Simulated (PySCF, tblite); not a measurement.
# C4HClO3: Lewis adducts, NMR shifts

What do calculations give for the Lewis adducts, NMR shifts of C4HClO3 (`O=C1C=C(Cl)C(=O)O1`)?

Computed with tblite 0.8.0 and PySCF 2.14.0 and routines of our own; the level stands in each step. Atoms count from 0.

## (1) The starting structure

9 atoms, charge 0, multiplicity 1; geometry from: start built from the parent or by distance geometry.

## (2) Optimising the geometry with GFN2-xTB

Job settings and geometry (Å):

```
{"job": {"kind": "relax", "xc": "GFN2-xTB", "basis": "xTB"}, "charge": 0, "multiplicity": 1}
O      2.464300    -0.412700    -0.646800
C      1.240000    -0.357500    -0.333600
C      0.498800     0.862700    -0.048500
C     -0.766000     0.517700     0.256100
Cl    -2.030500     1.635900     0.679200
C     -0.837800    -0.970000     0.229200
O     -1.830900    -1.697900     0.475200
O      0.433500    -1.455100    -0.119500
H      0.855700     1.888900    -0.114300
```

Run with:

```
> OMP_NUM_THREADS=1 python redox_run.py task.json out
```

The driver reads the jobs from task.json and runs them one after another.

Log:

```text
step      E/eV     max force
  0    -701.56101    4.874
  1    -701.63945    7.003
  2    -702.00548    1.481
  3    -702.04568    0.791
  4    -702.07797    0.790
  5    -702.08639    0.723
  6    -702.09610    0.375
  7    -702.10433    0.301
  8    -702.11059    0.388
  9    -702.11393    0.240
 10    -702.11605    0.145
 11    -702.11810    0.225
 12    -702.12027    0.205
 13    -702.12138    0.095
 14    -702.12174    0.040
 15    -702.12186    0.040
 16    -702.12193    0.033
 17    -702.12196    0.013
 18    -702.12197    0.005
```

Relaxation path:

```csv
step,energy from step 0 (eV),largest force (eV/Å)
0,0.0000,4.8736
1,-0.0784,7.0025
2,-0.4445,1.4815
3,-0.4847,0.7905
4,-0.5170,0.7895
5,-0.5254,0.7227
6,-0.5351,0.3754
7,-0.5433,0.3005
8,-0.5496,0.3883
9,-0.5529,0.2401
10,-0.5550,0.1448
11,-0.5571,0.2247
12,-0.5593,0.2050
13,-0.5604,0.0948
14,-0.5607,0.0402
15,-0.5608,0.0400
16,-0.5609,0.0329
17,-0.5609,0.0130
18,-0.5610,0.0052
```

Distances of close pairs at the start and the end, largest changes first:

```csv
bond,before (Å),after (Å),change (Å)
O0–C1,1.265,1.187,-0.078
C5–O6,1.256,1.186,-0.069
C3–Cl4,1.740,1.681,-0.060
C5–O7,1.405,1.357,-0.048
C3–C5,1.490,1.512,+0.022
C1–C2,1.456,1.477,+0.021
C2–H8,1.088,1.072,-0.016
C1–O7,1.379,1.388,+0.009
```

The next job starts from the end point, and lists it.

## (3) Vibrational analysis with GFN2-xTB

Job settings and geometry (Å):

```
{"job": {"kind": "ir", "xc": "GFN2-xTB", "basis": "xTB"}, "charge": 0, "multiplicity": 1}
O      2.391636    -0.484085    -0.635524
C      1.257737    -0.333545    -0.317136
C      0.498684     0.906066    -0.056842
C     -0.750992     0.556360     0.273485
Cl    -2.089042     1.488243     0.680077
C     -0.838868    -0.952343     0.234328
O     -1.772472    -1.648506     0.461065
O      0.390958    -1.400260    -0.122820
H      0.939482     1.880058    -0.139754
```

Log:

```text
mode    cm-1     km/mol
  1     139.2      7.34
  2     152.3      0.54
  3     190.6      1.16
  4     352.0      0.55
  5     360.8     11.22
  6     457.6     10.22
  7     586.6      6.47
  8     628.1      1.40
  9     668.6     24.13
 10     721.6      4.18
 11     744.5     13.13
 12     832.6     59.00
 13     910.1    132.26
 14     956.3     16.69
 15    1014.0     34.55
 16    1156.9    110.73
 17    1162.1    304.06
 18    1594.6    167.76
 19    1817.7    812.26
 20    1842.2     94.07
 21    3170.7      8.18
ZPE 116.392  H(298)-E 136.094  G(298)-E 33.464 kJ/mol  S 344.22 J/(mol K)
```

The strongest bands and the atoms that carry them (share of the mass-weighted mode):

```csv
cm⁻¹,km/mol,atoms
833,59.0,"H8 65 %, C2 20 %"
910,132.3,"O7 64 %, C1 11 %"
1014,34.5,"C3 58 %, H8 15 %"
1157,110.7,"H8 39 %, C2 30 %, C3 18 %"
1162,304.1,"C5 35 %, C1 27 %, O7 20 %"
1595,167.8,"C3 52 %, C2 44 %"
1818,812.3,"C1 38 %, O0 24 %, C5 23 %, O6 15 %"
1842,94.1,"C5 39 %, C1 24 %, O6 23 %, O0 13 %"
```

## (4) Geometry optimisation at PBE0-D3(BJ)/ma-def2-SVP

The job, as its differences from that of step 3:

```diff
@@ -1,2 +1,2 @@
-{"job": {"kind": "ir", "xc": "GFN2-xTB", "basis": "xTB"}, "charge": 0, "multiplicity": 1}
+{"job": {"xc": "PBE0", "basis": "ma-def2-SVP", "d3": "d3bj", "grid": 1, "kind": "geom"}, "charge": 0, "multiplicity": 1}
 O      2.391636    -0.484085    -0.635524
```

Log:

```text
step   0  E = -837.93187585  max force = 0.011154
step   1  E = -837.93225388  max force = 0.002880
step   2  E = -837.93227057  max force = 0.000569
step   3  E = -837.93226702  max force = 0.000270
step   4  E = -837.93227117  max force = 0.000086
optimisation converged
```

Run time: 38 s. Hardware: 1 thread of Arm Neoverse V2, shared host; peak memory 0.56 GiB.

Along the way:

```csv
step,energy from step 0 (eV),largest force component (eV/Å)
0,0.0000,0.5736
1,-0.0103,0.1481
2,-0.0107,0.0293
3,-0.0106,0.0139
4,-0.0108,0.0044
```

Close pairs (by a distance rule), those that changed most:

```csv
bond,before (Å),after (Å),change (Å)
C2–H8,1.072,1.088,+0.016
C5–O7,1.357,1.367,+0.010
C3–C5,1.512,1.503,-0.009
C3–Cl4,1.681,1.689,+0.008
C1–C2,1.477,1.480,+0.004
C1–O7,1.388,1.385,-0.003
O0–C1,1.187,1.188,+0.001
C5–O6,1.186,1.186,-0.001
```

The final coordinates are the input of the step that follows.

```csv
at the end point,value
point group (found at 0.08 Å tolerance),Cs
"rotational constants (GHz, main isotopes)","3.460, 1.335, 0.963"
dipole moment (D),3.65
```

## (5) Harmonic vibrations (C₄HClO₃): PBE0-D3(BJ)/ma-def2-SVP

Job settings and geometry (Å):

```
{"job": {"xc": "PBE0", "basis": "ma-def2-SVP", "d3": "d3bj", "grid": 2, "kind": "hessian"}, "charge": 0, "multiplicity": 1}
O      2.408750    -0.518639    -0.526059
C      1.262098    -0.356575    -0.260339
C      0.513379     0.900598    -0.035311
C     -0.751428     0.558761     0.240411
Cl    -2.093138     1.523037     0.589157
C     -0.861476    -0.939596     0.199115
O     -1.810457    -1.625642     0.386415
O      0.382478    -1.415768    -0.108282
H      0.970648     1.885935    -0.098519
```

Log:

```text
coarse grid: 9848 points
cycle   1  E = -837.5461292713  dE =  1.885e+00  |g| = 1.149e+00  |ddm| = 5.420e+00
cycle   2  E = -836.5075495008  dE =  1.039e+00  |g| = 2.588e+00  |ddm| = 1.024e+01
cycle   3  E = -837.8013001382  dE = -1.294e+00  |g| = 2.696e-01  |ddm| = 8.202e+00
cycle   4  E = -837.8115294901  dE = -1.023e-02  |g| = 1.443e-01  |ddm| = 4.202e-01
cycle   5  E = -837.8151775545  dE = -3.648e-03  |g| = 2.718e-02  |ddm| = 1.816e-01
cycle   6  E = -837.8153472335  dE = -1.697e-04  |g| = 7.937e-03  |ddm| = 6.310e-02
cycle   7  E = -837.8153597905  dE = -1.256e-05  |g| = 2.676e-03  |ddm| = 2.563e-02
cycle   8  E = -837.8153610223  dE = -1.232e-06  |g| = 1.212e-03  |ddm| = 6.315e-03
final grid: 95576 points
cycle   9  E = -837.9322427420  dE =  4.129e-06  |g| = 1.464e-02  |ddm| = 8.234e-02
cycle  10  E = -837.9321356424  dE =  1.071e-04  |g| = 2.774e-02  |ddm| = 7.871e-02
cycle  11  E = -837.9322820841  dE = -1.464e-04  |g| = 2.739e-03  |ddm| = 5.897e-02
cycle  12  E = -837.9322835151  dE = -1.431e-06  |g| = 2.153e-04  |ddm| = 3.836e-03
cycle  13  E = -837.9322835239  dE = -8.778e-09  |g| = 8.512e-05  |ddm| = 8.060e-04
cycle  14  E = -837.9322835257  dE = -1.793e-09  |g| = 2.626e-05  |ddm| = 2.940e-04
cycle  15  E = -837.9322835258  dE = -1.176e-10  |g| = 1.223e-05  |ddm| = 6.408e-05
cycle  16  E = -837.9322835259  dE = -3.024e-11  |g| = 3.249e-06  |ddm| = 2.326e-05
converged SCF energy = -837.9322835259

mode    cm-1
  1     144.2
  2     168.4
  3     217.8
  4     378.6
  5     380.5
  6     485.1
  7     621.6
  8     672.7
  9     721.7
 10     748.8
 11     778.4
 12     875.0
 13     949.2
 14    1022.7
 15    1111.6
 16    1262.1
 17    1308.7
 18    1693.0
 19    1915.1
 20    1979.8
 21    3287.9
ZPE 123.949  H(298)-E 142.895  G(298)-E 41.671 kJ/mol  S 339.51 J/(mol K)
```

Run time: 5 min. Hardware: 1 thread of Arm Neoverse V2, shared host; peak memory 2.1 GiB.

Zero-point energy 123.95 kJ/mol (xTB gave 116.39).

## (6) Single point (C4HClO3): wB97X-D3(BJ)/ma-def2-SVP

Geometry: PBE0-D3(BJ)/ma-def2-SVP.

The job, as its differences from that of step 5:

```diff
@@ -1,2 +1,2 @@
-{"job": {"xc": "PBE0", "basis": "ma-def2-SVP", "d3": "d3bj", "grid": 2, "kind": "hessian"}, "charge": 0, "multiplicity": 1}
+{"job": {"kind": "sp", "xc": "wB97X", "basis": "ma-def2-SVP", "d3": "d3bj", "grid": 2}, "charge": 0, "multiplicity": 1}
 O      2.408750    -0.518639    -0.526059
```

Log:

```text
coarse grid: 9848 points
cycle   1  E = -838.1033625649  dE =  2.200e+00  |g| = 1.278e+00  |ddm| = 4.983e+00
cycle   2  E = -837.7564651421  dE =  3.469e-01  |g| = 1.958e+00  |ddm| = 8.444e+00
cycle   3  E = -838.4552827424  dE = -6.988e-01  |g| = 1.519e-01  |ddm| = 5.596e+00
cycle   4  E = -838.4584560084  dE = -3.173e-03  |g| = 9.566e-02  |ddm| = 2.743e-01
cycle   5  E = -838.4602038839  dE = -1.748e-03  |g| = 1.420e-02  |ddm| = 1.904e-01
cycle   6  E = -838.4602815925  dE = -7.771e-05  |g| = 4.693e-03  |ddm| = 8.567e-02
cycle   7  E = -838.4602927989  dE = -1.121e-05  |g| = 1.729e-03  |ddm| = 4.053e-02
cycle   8  E = -838.4602942535  dE = -1.455e-06  |g| = 5.919e-04  |ddm| = 1.416e-02
final grid: 95576 points
cycle   9  E = -838.5821662522  dE = -2.347e-05  |g| = 8.628e-03  |ddm| = 8.167e-02
cycle  10  E = -838.5821618295  dE =  4.423e-06  |g| = 1.025e-02  |ddm| = 3.053e-02
cycle  11  E = -838.5821797591  dE = -1.793e-05  |g| = 8.906e-04  |ddm| = 2.091e-02
cycle  12  E = -838.5821799087  dE = -1.496e-07  |g| = 2.948e-04  |ddm| = 1.752e-03
cycle  13  E = -838.5821799247  dE = -1.603e-08  |g| = 1.085e-04  |ddm| = 8.174e-04
cycle  14  E = -838.5821799274  dE = -2.676e-09  |g| = 1.385e-05  |ddm| = 2.463e-04
converged SCF energy = -838.5821799274
```

Wall time 6.5 s (1 thread of Arm Neoverse V2, shared host); peak memory 0.75 GiB.

## (7) Optimising the geometry with GFN2-xTB

This step treats C₄H₂ClO₃−, `O=C1CC(Cl)=C([O-])O1`.

Job settings and geometry (Å):

```
{"job": {"kind": "relax", "xc": "GFN2-xTB", "basis": "xTB"}, "charge": -1, "multiplicity": 1}
O      2.425000    -0.524800    -0.531300
C      1.251400    -0.347900    -0.283400
C      0.530800     0.893000    -0.032100
C     -0.753900     0.573400     0.219800
Cl    -2.096400     1.519200     0.600500
C     -0.872500    -0.941300     0.190300
O     -1.810000    -1.619800     0.375400
O      0.393900    -1.406800    -0.103300
H      0.979700     1.879100    -0.099700
H      0.766600     0.974400     1.038000
```

Log:

```text
step      E/eV     max force
  0    -721.18249    9.237
  1    -722.05437    7.432
  2    -722.67330    2.052
  3    -722.95947    2.790
  4    -723.14191    1.597
  5    -723.24529    1.233
  6    -723.29132    0.619
  7    -723.33127    0.836
  8    -723.36148    0.478
  9    -723.37372    0.317
 10    -723.38463    0.333
 11    -723.39802    0.505
 12    -723.41315    0.521
 13    -723.42570    0.297
 14    -723.43517    0.328
 15    -723.44220    0.238
 16    -723.44735    0.227
 17    -723.45256    0.172
 18    -723.45921    0.285
 19    -723.46792    0.346
 20    -723.47724    0.346
 21    -723.48389    0.249
 22    -723.48792    0.163
 23    -723.49043    0.171
 24    -723.49218    0.167
 25    -723.49376    0.122
 26    -723.49517    0.064
 27    -723.49569    0.069
 28    -723.49618    0.063
 29    -723.49649    0.052
 30    -723.49676    0.047
 31    -723.49703    0.049
 32    -723.49733    0.060
 33    -723.49760    0.057
 34    -723.49780    0.038
 35    -723.49794    0.034
 36    -723.49805    0.028
 37    -723.49814    0.024
 38    -723.49820    0.023
 39    -723.49823    0.021
 40    -723.49827    0.016
 41    -723.49833    0.023
 42    -723.49840    0.024
 43    -723.49846    0.027
 44    -723.49851    0.027
 45    -723.49856    0.023
 46    -723.49862    0.028
 47    -723.49868    0.022
 48    -723.49870    0.009
```

Along the way: (not every step is listed)

```csv
step,energy from step 0 (eV),largest force (eV/Å)
0,0.0000,9.2368
1,-0.8719,7.4320
2,-1.4908,2.0516
3,-1.7770,2.7905
4,-1.9594,1.5973
5,-2.0628,1.2330
6,-2.1088,0.6191
7,-2.1488,0.8356
8,-2.1790,0.4781
11,-2.2155,0.5052
14,-2.2527,0.3279
17,-2.2701,0.1720
20,-2.2948,0.3460
23,-2.3079,0.1714
26,-2.3127,0.0638
29,-2.3140,0.0515
32,-2.3148,0.0602
35,-2.3154,0.0341
38,-2.3157,0.0229
41,-2.3158,0.0234
43,-2.3160,0.0271
44,-2.3160,0.0274
45,-2.3161,0.0228
46,-2.3161,0.0279
47,-2.3162,0.0222
48,-2.3162,0.0088
```

Close pairs (by a distance rule), those that changed most:

```csv
bond,before (Å),after (Å),change (Å)
C3–C5,1.520,1.355,-0.164
C2–C3,1.348,1.485,+0.138
C5–O7,1.381,1.518,+0.137
C1–C2,1.457,1.525,+0.068
C1–O7,1.374,1.311,-0.064
C3–Cl4,1.686,1.736,+0.051
C5–O6,1.172,1.218,+0.046
C2–H8,1.086,1.097,+0.011
```

The next job starts from the end point, and lists it.

## (8) Vibrational analysis with GFN2-xTB

Job settings and geometry (Å):

```
{"job": {"kind": "ir", "xc": "GFN2-xTB", "basis": "xTB"}, "charge": -1, "multiplicity": 1}
O      2.466681    -0.533065    -0.389699
C      1.282595    -0.398788    -0.166232
C      0.603427     0.909669     0.222641
C     -0.802266     0.449435     0.358394
Cl    -2.081839     1.537560     0.798155
C     -0.981822    -0.870472     0.107553
O     -1.891648    -1.680636     0.085607
O      0.409940    -1.374729    -0.228686
H      0.763521     1.660489    -0.560488
H      1.045972     1.298988     1.147024
```

Log:

```text
mode    cm-1     km/mol
  1      99.6      2.17
  2     164.4     16.19
  3     184.4      1.09
  4     190.1      5.67
  5     327.8     11.85
  6     412.8     41.69
  7     534.1     21.23
  8     534.8      3.62
  9     574.4     49.82
 10     609.1     51.99
 11     736.1     90.80
 12     757.6    123.89
 13     921.5     52.12
 14     925.1     19.56
 15    1061.0      6.74
 16    1103.5     19.29
 17    1223.2    119.62
 18    1247.8    143.46
 19    1323.6     46.43
 20    1447.3      2.77
 21    1752.4    788.14
 22    1881.1    682.62
 23    2874.8     36.91
 24    2911.5     51.89
ZPE 142.345  H(298)-E 163.603  G(298)-E 57.754 kJ/mol  S 355.02 J/(mol K)
```

The strongest bands and the atoms that carry them (share of the mass-weighted mode):

```csv
cm⁻¹,km/mol,atoms
609,52.0,"C5 42 %, O6 16 %, C2 10 %"
736,90.8,"O7 44 %, C2 19 %, O0 13 %"
758,123.9,"C2 23 %, C5 21 %, C3 18 %, O6 13 %"
922,52.1,"C2 34 %, O7 28 %, O0 12 %, C1 11 %"
1223,119.6,"C2 37 %, H8 15 %, H9 15 %, C3 14 %"
1248,143.5,"C1 45 %, O7 23 %, C2 11 %, C3 11 %"
1752,788.1,"C1 64 %, O0 33 %"
1881,682.6,"C5 66 %, O6 18 %, C3 14 %"
```

## (9) Optimising the geometry at PBE0-D3(BJ)/ma-def2-SVP

This step treats C4H2ClO3−, `O=C1CC(Cl)=C([O-])O1`.

The job, as its differences from that of step 8:

```diff
@@ -1,2 +1,2 @@
-{"job": {"kind": "ir", "xc": "GFN2-xTB", "basis": "xTB"}, "charge": -1, "multiplicity": 1}
+{"job": {"xc": "PBE0", "basis": "ma-def2-SVP", "d3": "d3bj", "grid": 1, "kind": "geom"}, "charge": -1, "multiplicity": 1}
 O      2.466681    -0.533065    -0.389699
```

Log:

```text
step   0  E = -838.61211385  max force = 0.019937
step   1  E = -838.61306979  max force = 0.003152
step   2  E = -838.61309563  max force = 0.000271
step   3  E = -838.61309575  max force = 0.000251
optimisation converged
```

Wall time 33 s (1 thread of Arm Neoverse V2, shared host); peak memory 0.59 GiB.

Along the way:

```csv
step,energy from step 0 (eV),largest force component (eV/Å)
0,0.0000,1.0252
1,-0.0260,0.1621
2,-0.0267,0.0139
3,-0.0267,0.0129
```

Close pairs (by a distance rule), those that changed most:

```csv
bond,before (Å),after (Å),change (Å)
C3–C5,1.355,1.376,+0.021
C2–H9,1.096,1.109,+0.012
C2–H8,1.097,1.109,+0.012
C1–O7,1.311,1.322,+0.012
C5–O7,1.518,1.509,-0.009
C2–C3,1.485,1.480,-0.006
C1–C2,1.525,1.521,-0.004
C3–Cl4,1.736,1.740,+0.004
```

The final coordinates are the input of the step that follows.

```csv
at the end point,value
point group (found at 0.08 Å tolerance),Cs
"rotational constants (GHz, main isotopes)","3.208, 1.280, 0.920"
```

## (10) Harmonic vibrations (C4H2ClO3−, O=C1CC(Cl)=C([O-])O1): PBE0-D3(BJ)/ma-def2-SVP

Job settings and geometry (Å):

```
{"job": {"xc": "PBE0", "basis": "ma-def2-SVP", "d3": "d3bj", "grid": 2, "kind": "hessian"}, "charge": -1, "multiplicity": 1}
O      2.472524    -0.496663    -0.379373
C      1.287895    -0.371734    -0.156507
C      0.574972     0.921095     0.207602
C     -0.820660     0.452869     0.358120
Cl    -2.132246     1.513216     0.785632
C     -0.967166    -0.896240     0.129705
O     -1.843157    -1.739227     0.123463
O      0.425902    -1.373384    -0.200187
H      0.755408     1.660860    -0.598206
H      1.048460     1.337481     1.119438
```

Log:

```text
coarse grid: 10472 points
cycle   1  E = -838.2479077806  dE =  1.540e+00  |g| = 1.110e+00  |ddm| = 5.415e+00
cycle   2  E = -837.4083904181  dE =  8.395e-01  |g| = 2.344e+00  |ddm| = 1.176e+01
cycle   3  E = -838.4706123143  dE = -1.062e+00  |g| = 3.425e-01  |ddm| = 1.105e+01
cycle   4  E = -838.4929653747  dE = -2.235e-02  |g| = 1.276e-01  |ddm| = 6.363e-01
cycle   5  E = -838.4957796635  dE = -2.814e-03  |g| = 3.407e-02  |ddm| = 1.899e-01
cycle   6  E = -838.4960262339  dE = -2.466e-04  |g| = 1.124e-02  |ddm| = 7.782e-02
cycle   7  E = -838.4960501945  dE = -2.396e-05  |g| = 4.358e-03  |ddm| = 2.718e-02
cycle   8  E = -838.4960541385  dE = -3.944e-06  |g| = 1.336e-03  |ddm| = 8.564e-03
final grid: 100952 points
cycle   9  E = -838.6130715639  dE =  2.471e-07  |g| = 1.432e-02  |ddm| = 7.338e-02
cycle  10  E = -838.6129743123  dE =  9.725e-05  |g| = 2.638e-02  |ddm| = 5.163e-02
cycle  11  E = -838.6131096738  dE = -1.354e-04  |g| = 2.614e-03  |ddm| = 3.912e-02
cycle  12  E = -838.6131110844  dE = -1.411e-06  |g| = 3.225e-04  |ddm| = 3.480e-03
cycle  13  E = -838.6131111012  dE = -1.685e-08  |g| = 1.487e-04  |ddm| = 6.950e-04
cycle  14  E = -838.6131111055  dE = -4.283e-09  |g| = 4.335e-05  |ddm| = 2.603e-04
cycle  15  E = -838.6131111058  dE = -3.283e-10  |g| = 2.371e-05  |ddm| = 9.786e-05
cycle  16  E = -838.6131111059  dE = -1.196e-10  |g| = 5.696e-06  |ddm| = 5.129e-05
cycle  17  E = -838.6131111059  dE = -2.274e-12  |g| = 1.248e-06  |ddm| = 1.085e-05
converged SCF energy = -838.6131111059

mode    cm-1
  1     110.7
  2     147.1
  3     198.9
  4     207.3
  5     346.6
  6     425.6
  7     563.2
  8     589.5
  9     658.8
 10     698.8
 11     770.7
 12     824.4
 13     936.6
 14     980.2
 15    1123.6
 16    1133.1
 17    1305.2
 18    1329.9
 19    1384.5
 20    1444.0
 21    1833.2
 22    1907.7
 23    2992.7
 24    3016.6
ZPE 149.108  H(298)-E 169.638  G(298)-E 64.949 kJ/mol  S 351.13 J/(mol K)
```

It took 6.5 min on 1 thread of Arm Neoverse V2, shared host; peak memory 2.2 GiB.

Zero-point energy 149.11 kJ/mol (xTB gave 142.34).

## (11) Single point (C4H2ClO3−, O=C1CC(Cl)=C([O-])O1): wB97X-D3(BJ)/ma-def2-SVP

Geometry: PBE0-D3(BJ)/ma-def2-SVP.

The job, as its differences from that of step 10:

```diff
@@ -1,2 +1,2 @@
-{"job": {"xc": "PBE0", "basis": "ma-def2-SVP", "d3": "d3bj", "grid": 2, "kind": "hessian"}, "charge": -1, "multiplicity": 1}
+{"job": {"kind": "sp", "xc": "wB97X", "basis": "ma-def2-SVP", "d3": "d3bj", "grid": 2}, "charge": -1, "multiplicity": 1}
 O      2.472524    -0.496663    -0.379373
```

Log:

```text
coarse grid: 10472 points
cycle   1  E = -838.8544119638  dE =  1.788e+00  |g| = 1.192e+00  |ddm| = 5.057e+00
cycle   2  E = -838.6181549911  dE =  2.363e-01  |g| = 1.709e+00  |ddm| = 4.163e+00
cycle   3  E = -839.1450097799  dE = -5.269e-01  |g| = 1.515e-01  |ddm| = 2.499e+00
cycle   4  E = -839.1486016178  dE = -3.592e-03  |g| = 8.476e-02  |ddm| = 2.677e-01
cycle   5  E = -839.1499831607  dE = -1.382e-03  |g| = 1.473e-02  |ddm| = 1.329e-01
cycle   6  E = -839.1500498619  dE = -6.670e-05  |g| = 6.648e-03  |ddm| = 6.405e-02
cycle   7  E = -839.1500650950  dE = -1.523e-05  |g| = 2.627e-03  |ddm| = 2.345e-02
cycle   8  E = -839.1500678280  dE = -2.733e-06  |g| = 1.092e-03  |ddm| = 1.206e-02
final grid: 100952 points
cycle   9  E = -839.2718600039  dE = -2.385e-05  |g| = 8.582e-03  |ddm| = 7.542e-02
cycle  10  E = -839.2718557727  dE =  4.231e-06  |g| = 1.014e-02  |ddm| = 2.060e-02
cycle  11  E = -839.2718737997  dE = -1.803e-05  |g| = 7.289e-04  |ddm| = 1.208e-02
cycle  12  E = -839.2718739096  dE = -1.099e-07  |g| = 3.240e-04  |ddm| = 1.536e-03
cycle  13  E = -839.2718739330  dE = -2.335e-08  |g| = 1.281e-04  |ddm| = 7.739e-04
cycle  14  E = -839.2718739373  dE = -4.313e-09  |g| = 2.585e-05  |ddm| = 2.908e-04
converged SCF energy = -839.2718739373
```

It took 7.5 s on 1 thread of Arm Neoverse V2, shared host; peak memory 0.8 GiB.

## (12) Single point (C4H2ClO3−, O=C1CC(Cl)=C([O-])O1): wB97X-D3(BJ)/ma-def2-SVP in dichloromethane

Geometry: PBE0-D3(BJ)/ma-def2-SVP.

The job, as its differences from that of step 11:

```diff
@@ -1,2 +1,2 @@
-{"job": {"kind": "sp", "xc": "wB97X", "basis": "ma-def2-SVP", "d3": "d3bj", "grid": 2}, "charge": -1, "multiplicity": 1}
+{"job": {"kind": "sp", "xc": "wB97X", "basis": "ma-def2-SVP", "d3": "d3bj", "grid": 2, "solvent": "dichloromethane"}, "charge": -1, "multiplicity": 1}
 O      2.472524    -0.496663    -0.379373
```

Log:

```text
final grid: 100952 points
cycle   1  E = -839.3489533227  dE = -1.784e-03  |g| = 3.428e-02  |ddm| = 7.670e-01
cycle   2  E = -839.3490957004  dE = -1.424e-04  |g| = 3.391e-02  |ddm| = 1.652e-01
cycle   3  E = -839.3493278601  dE = -2.322e-04  |g| = 6.831e-03  |ddm| = 4.389e-02
cycle   4  E = -839.3493503864  dE = -2.253e-05  |g| = 3.248e-03  |ddm| = 3.234e-02
cycle   5  E = -839.3493556966  dE = -5.310e-06  |g| = 1.093e-03  |ddm| = 1.404e-02
cycle   6  E = -839.3493562225  dE = -5.258e-07  |g| = 4.579e-04  |ddm| = 3.869e-03
cycle   7  E = -839.3493563450  dE = -1.225e-07  |g| = 1.521e-04  |ddm| = 2.617e-03
cycle   8  E = -839.3493563613  dE = -1.633e-08  |g| = 6.430e-05  |ddm| = 9.846e-04
cycle   9  E = -839.3493563628  dE = -1.421e-09  |g| = 2.351e-05  |ddm| = 1.585e-04
converged SCF energy = -839.3493563628
```

Run time: 7.4 s. Hardware: 1 thread of Arm Neoverse V2, shared host; peak memory 0.87 GiB.

[end of part 1 of 4]
